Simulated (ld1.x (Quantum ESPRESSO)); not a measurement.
# Iridium: generating and testing a TM potential

Task: generate the file, and judge it by its errors in other configurations, its logarithmic derivatives, its ghosts and its cutoff.

The numbers are computed with ld1.x (Quantum ESPRESSO) 7.5 (PBEsol, scalar-relativistic, spin-unpolarised reference atom).

### 1 Settings

Typed settings, in words:

- element: iridium (Ir, Z = 77)
- type: norm-conserving Troullier–Martins (Kleinman–Bylander form)
- frozen core: [Kr] 4d10
- valence charge: 31
- reference configuration: 4f14 5s2 5p6 5d7 6s2 6p0
- partial waves: 5s (bound): rc 1.50 bohr; 5d (bound): rc 2.35 bohr; 4f (bound): rc 0.65 bohr; 5p (bound): rc 2.00 bohr
- occupied shells without a wave: 6s
- local potential: the p channel
- core correction: Bessel-smoothed model core inside 0.45 bohr

The outer shells as boxes (Hund's rule for the drawing; the calculation is spin-unpolarised):

```
[Kr] core
4d [↑↓][↑↓][↑↓][↑↓][↑↓]
4f [↑↓][↑↓][↑↓][↑↓][↑↓][↑↓][↑↓]
5s [↑↓]
5p [↑↓][↑↓][↑↓]
5d [↑↓][↑↓][↑ ][↑ ][↑ ]
6s [↑↓]
6p [  ][  ][  ]
```

### 2 The generation run

Ir.in reads:

```
 &input
   title='Ir', zed=77., rel=1, dft='PBESOL', iswitch=3,
   config='[Xe] 4f14 5d7 6s2 6p0',
   nld=4, rlderiv=2.55, eminld=-9.0, emaxld=5.0, deld=0.04
 /
 &inputp
   pseudotype=2, tm=.true., lloc=1,
   nlcc=.true., new_core_ps=.true., rcore=0.45,
   file_pseudopw='Ir.UPF', file_wfcaegen='ae.wfc', file_wfcncgen='nc.wfc', file_beta='beta', file_chi='chi'
 /
4
5S  1  0   2.00   0.00  1.50  1.50  0.0
5D  3  2   7.00   0.00  2.35  2.35  0.0
4F  4  3  14.00   0.00  0.65  0.65  0.0
5P  2  1   6.00   0.00  2.00  2.00  0.0
 &test
   configts(1)='4f14 5s2 5p6 5d7 6s2 6p0'
 /
```

On the command line:

```
$ ld1.x < Ir.in > Ir.out
```

The output, Ir.out (without the banner and most projector matrices):

```text
     Program LD1 v.7.5
     --------------------------- All-electron run ----------------------------

     Ir
     scalar relativistic calculation

     atomic number is 77.00
     dft =PBESOL   lsd =0 sic =0 latt =0  beta=0.20 tr2=1.0E-14
     Exchange-correlation= PBESOL
                           (   1   4  10   8   0   0   0)
     mesh =1277 r(mesh) = 100.10249 a.u. xmin = -7.00 dx = 0.01250
     1 Ry =  13.60569312 eV, c = 137.03599908

     n l     nl                  e(Ry)          e(Ha)          e(eV)
     1 0     1S 1( 2.00)     -5594.0849     -2797.0425    -76111.4027
     2 0     2S 1( 2.00)      -978.6108      -489.3054    -13314.6788
     2 1     2P 1( 6.00)      -850.1712      -425.0856    -11567.1679
     3 0     3S 1( 2.00)      -228.8751      -114.4376     -3114.0044
     3 1     3P 1( 6.00)      -191.3276       -95.6638     -2603.1449
     4 0     4S 1( 2.00)       -48.8016       -24.4008      -663.9799
     4 1     4P 1( 6.00)       -36.4881       -18.2440      -496.4457
     3 2     3D 1(10.00)      -150.0091       -75.0045     -2040.9777
     5 0     5S 1( 2.00)        -7.2056        -3.6028       -98.0372
     5 1     5P 1( 6.00)        -4.0218        -2.0109       -54.7200
     4 2     4D 1(10.00)       -21.3754       -10.6877      -290.8272
     4 3     4F 1(14.00)        -4.5746        -2.2873       -62.2412
     5 2     5D 1( 7.00)        -0.5274        -0.2637        -7.1757
     6 0     6S 1( 2.00)        -0.4685        -0.2343        -6.3746
     6 1     6P 1( 0.00)        -0.0864        -0.0432        -1.1753

     final scf error:  1.5E-15 reached in  29 iterations

     Etot =  -35645.010091 Ry,  -17822.505046 Ha, -484975.068666 eV

     Ekin =   39636.312895 Ry,   19818.156447 Ha,  539279.509771 eV
     Encl =  -88470.956069 Ry,  -44235.478034 Ha,-1203708.678568 eV
     Eh   =   13871.630101 Ry,    6935.815050 Ha,  188733.142268 eV
     Exc  =    -681.997018 Ry,    -340.998509 Ha,   -9279.042137 eV

     normalization and overlap integrals

     s(1S/1S) =  1.000000  <r> =   0.0174  <r2> =    0.0004  r(max) =   0.0108
     s(2S/2S) =  1.000000  <r> =   0.0736  <r2> =    0.0064  r(max) =   0.0620
     s(2P/2P) =  1.000000  <r> =   0.0662  <r2> =    0.0054  r(max) =   0.0514
     s(3S/3S) =  1.000000  <r> =   0.1905  <r2> =    0.0415  r(max) =   0.1749
     s(3P/3P) =  1.000000  <r> =   0.1914  <r2> =    0.0425  r(max) =   0.1749
     s(4S/4S) =  1.000000  <r> =   0.4234  <r2> =    0.2023  r(max) =   0.3990
     s(4P/4P) =  1.000000  <r> =   0.4507  <r2> =    0.2309  r(max) =   0.4195
     s(3D/3D) =  1.000000  <r> =   0.1733  <r2> =    0.0352  r(max) =   0.1414
     s(5S/5S) =  1.000000  <r> =   0.9773  <r2> =    1.0723  r(max) =   0.8880
     s(5P/5P) =  1.000000  <r> =   1.1336  <r2> =    1.4553  r(max) =   1.0062
     s(4D/4D) =  1.000000  <r> =   0.4785  <r2> =    0.2649  r(max) =   0.4247
     s(4F/4F) =  1.000000  <r> =   0.5352  <r2> =    0.3511  r(max) =   0.3940
     s(5D/5D) =  1.000000  <r> =   1.7201  <r2> =    3.5669  r(max) =   1.3083
     s(6S/6S) =  1.000000  <r> =   2.8841  <r2> =    9.5335  r(max) =   2.3838
     s(6P/6P) =  1.000000  <r> =   4.6016  <r2> =   25.3531  r(max) =   3.4253

     ------------------------ End of All-electron run ------------------------

     --------------------- Generating NC pseudopotential ---------------------

      Generating local pot.: lloc=1, matching radius rcloc =   2.0000

      Computing core charge for nlcc:

       r > 0.45 : true rho core
      Core charge pseudized with two Bessel functions
      Integrated core pseudo-charge :  25.19

      Wfc   5S  rcut= 1.501  Using Troullier-Martins method

      Wfc   5D  rcut= 2.354  Using Troullier-Martins method

      Wfc   4F  rcut= 0.658  Using Troullier-Martins method

     ------------------- End of pseudopotential generation -------------------

     [... the all-electron block is printed once more ...]


     Computing logarithmic derivative in   2.55350

       Warning: n=4, l=3 expected 0 nodes, found 1
       Setting wfc to zero for this iteration
       (This warning will only be printed once per wavefunction)

       Warning: n=1, l=0 expected 0 nodes, found 1
       Setting wfc to zero for this iteration
       (This warning will only be printed once per wavefunction)

     Computing logarithmic derivative in   2.55350
     Computing the partial wave expansion
     R is outside the sphere for l=    0 j= 0.00
       no projector for channel:   1
     R is outside the sphere for l=    2 j= 0.00
     R is outside the sphere for l=    3 j= 0.00

     ---------------------- Testing the pseudopotential ----------------------

     Ir
     scalar relativistic calculation

     atomic number is 77.00   valence charge is 31.00
     dft =PBESOL   lsd =0 sic =0 latt =0  beta=0.20 tr2=1.0E-14
     mesh =1277 r(mesh) = 100.10249 xmin = -7.00 dx = 0.01250

     n l     nl             e AE (Ry)        e PS (Ry)    De AE-PS (Ry)
     4 3     4F   1(14.00)       -4.57464       -4.57437       -0.00027
     1 0     5S   1( 2.00)       -7.20560       -7.20560       -0.00000
     2 1     5P   1( 6.00)       -4.02184       -4.02184       -0.00000
     3 2     5D   1( 7.00)       -0.52741       -0.52741        0.00000
     2 0     6S   1( 2.00)       -0.46853       -0.46732       -0.00121
     3 1     6P   1( 0.00)       -0.08638       -0.10462        0.01824  !

     eps = 6.2E-15  iter = 18

     Etot =  -35645.010091 Ry,  -17822.505046 Ha, -484975.068666 eV
     Etotps = -1085.548599 Ry,    -542.774299 Ha,  -14769.641105 eV

     Ekin =    1170.298532 Ry,     585.149266 Ha,   15922.722682 eV
     Encl =   -1942.102922 Ry,    -971.051461 Ha,  -26423.656370 eV
     Ehrt =     887.540447 Ry,     443.770224 Ha,   12075.602956 eV
     Ecxc =    -203.344974 Ry,    -101.672487 Ha,   -2766.649314 eV
     (Ecc =    -102.844205 Ry,     -51.422102 Ha,   -1399.266693 eV)
     Epseu=    -997.939681 Ry,    -498.969841 Ha,  -13577.661059 eV

     ---------------------- End of pseudopotential test ----------------------
```

It took 2.4 s on 1 thread of Neoverse-V1, shared host. This counts the later configuration tests of the new file too.

All-electron and pseudo partial waves u(r) = r·R(r), from the program's wave files:

| r (bohr) | 5s AE | 5s PS | 4f AE | 4f PS |
| --- | --- | --- | --- | --- |
| 0.118 | 0.3842 | 0.1636 | 0.3172 | 0.1105 |
| 0.235 | -0.1911 | 0.3276 | 1.0385 | 0.8704 |
| 0.353 | -0.6604 | 0.4964 | 1.3780 | 1.4792 |
| 0.470 | -0.1728 | 0.6660 | 1.3500 | 1.3938 |
| 0.588 | 0.5086 | 0.8328 | 1.1650 | 1.1658 |
| 0.705 | 0.9763 | 0.9778 | 0.9481 | 0.9481 |
| 0.822 | 1.1848 | 1.0778 | 0.7477 | 0.7477 |
| 0.940 | 1.1998 | 1.1075 | 0.5779 | 0.5779 |
| 1.058 | 1.1009 | 1.0557 | 0.4418 | 0.4418 |
| 1.175 | 0.9517 | 0.9385 | 0.3364 | 0.3364 |
| 1.292 | 0.7907 | 0.7890 | 0.2551 | 0.2551 |
| 1.410 | 0.6377 | 0.6377 | 0.1927 | 0.1927 |
| 1.528 | 0.5041 | 0.5041 | 0.1454 | 0.1454 |
| 1.645 | 0.3933 | 0.3933 | 0.1101 | 0.1101 |
| 1.763 | 0.3027 | 0.3027 | 0.0831 | 0.0831 |
| 1.880 | 0.2315 | 0.2315 | 0.0630 | 0.0630 |
| 1.998 | 0.1755 | 0.1755 | 0.0477 | 0.0477 |
| 2.115 | 0.1326 | 0.1326 | 0.0363 | 0.0363 |
| 2.232 | 0.0998 | 0.0998 | 0.0276 | 0.0276 |
| 2.350 | 0.0746 | 0.0746 | 0.0210 | 0.0210 |
| 2.468 | 0.0556 | 0.0556 | 0.0160 | 0.0160 |
| 2.585 | 0.0415 | 0.0415 | 0.0122 | 0.0122 |
| 2.702 | 0.0308 | 0.0308 | 0.0093 | 0.0093 |
| 2.820 | 0.0229 | 0.0229 | 0.0071 | 0.0071 |
| 2.938 | 0.0169 | 0.0169 | 0.0055 | 0.0055 |
| 3.055 | 0.0125 | 0.0125 | 0.0042 | 0.0042 |

(Part 1 of 2 ends here.)
